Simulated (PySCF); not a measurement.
# C2O4Pr (Pr(ox)2+): the cost of one run

Computed with PySCF 2.14.0. Level: PBE0, Pr lcecp-2-SVP with ECP47, O def2-SVP, C def2-SVP; scalar-relativistic core potentials, no spin–orbit coupling.

1 further run of the same task is left out (for a known fault of the program).

## Step 1: The starting structure

7 atoms, charge 2, spin multiplicity 1.

Bond lengths: Pr1–O2 2.395 Å, Pr1–O3 2.395 Å, Pr1–C4 3.237 Å, Pr1–C5 3.237 Å, O2–C4 1.275 Å, O3–C5 1.275 Å, C4–C5 1.560 Å, C4–O6 1.239 Å, C5–O7 1.239 Å. Angles: O2–Pr1–O3 67.5°, O2–Pr1–C4 19.8°, O2–Pr1–C5 47.7°, O3–Pr1–C4 47.7°, O3–Pr1–C5 19.8°, C4–Pr1–C5 27.9°, Pr1–O2–C4 120.7°, Pr1–O3–C5 120.7°, Pr1–C4–O2 39.5°, Pr1–C4–C5 76.1°, Pr1–C4–O6 166.6°, O2–C4–C5 115.6°, O2–C4–O6 127.0°, C5–C4–O6 117.4°, Pr1–C5–O3 39.5°, Pr1–C5–C4 76.1°, Pr1–C5–O7 166.6°, O3–C5–C4 115.6° and more.

Geometry (Å):

```xyz
7
charge 2, multiplicity 1
Pr    0.00000    0.00000    0.00000
O     1.33000    0.00000    1.99180
O    -1.33000    0.00000    1.99180
C     0.78000    0.00000    3.14180
C    -0.78000    0.00000    3.14180
O     1.35000    0.00000    4.24180
O    -1.35000    0.00000    4.24180
```

Formal oxidation states: Pr +4. Ligands: ox is oxalate. Each metal's 1 4f electrons lie in its core potential, so multiplicities, spins and levels count the valence alone.

## Step 2: SCF at the start, singlet

Input file run.py (the lines that set the calculation):

```python
mol = gto.M(atom='''
Pr     0.00000     0.00000     0.00000
O      1.33000     0.00000     1.99180
O     -1.33000     0.00000     1.99180
C      0.78000     0.00000     3.14180
C     -0.78000     0.00000     3.14180
O      1.35000     0.00000     4.24180
O     -1.35000     0.00000     4.24180''',
    basis={'Pr': 'lcecp-2-SVP', 'O': 'def2-SVP', 'C': 'def2-SVP'},
    ecp={'Pr': 'lcecp-2-SVP'},
    charge=2, spin=0)
mf = dft.RKS(mol, xc='PBE0')
mf.grids.atom_grid = (50, 194)  # f atoms: unpruned, at least (60, 302)
mf = mf.density_fit()  # fitting sets: Pr AutoAux, O def2-universal-JKFIT, C def2-universal-JKFIT
mf.conv_tol = 1e-08; mf.max_cycle = 55
mf.kernel(dm0)  # dm0: free metal ions and neutral atoms
```

Command:

```console
> OMP_NUM_THREADS=2 python run.py
```

**Question.** How long does this run take on 2 threads of Arm Neoverse V1, shared host, and how much memory does it need?

About 6.4 s, with a peak of 0.59 GiB.
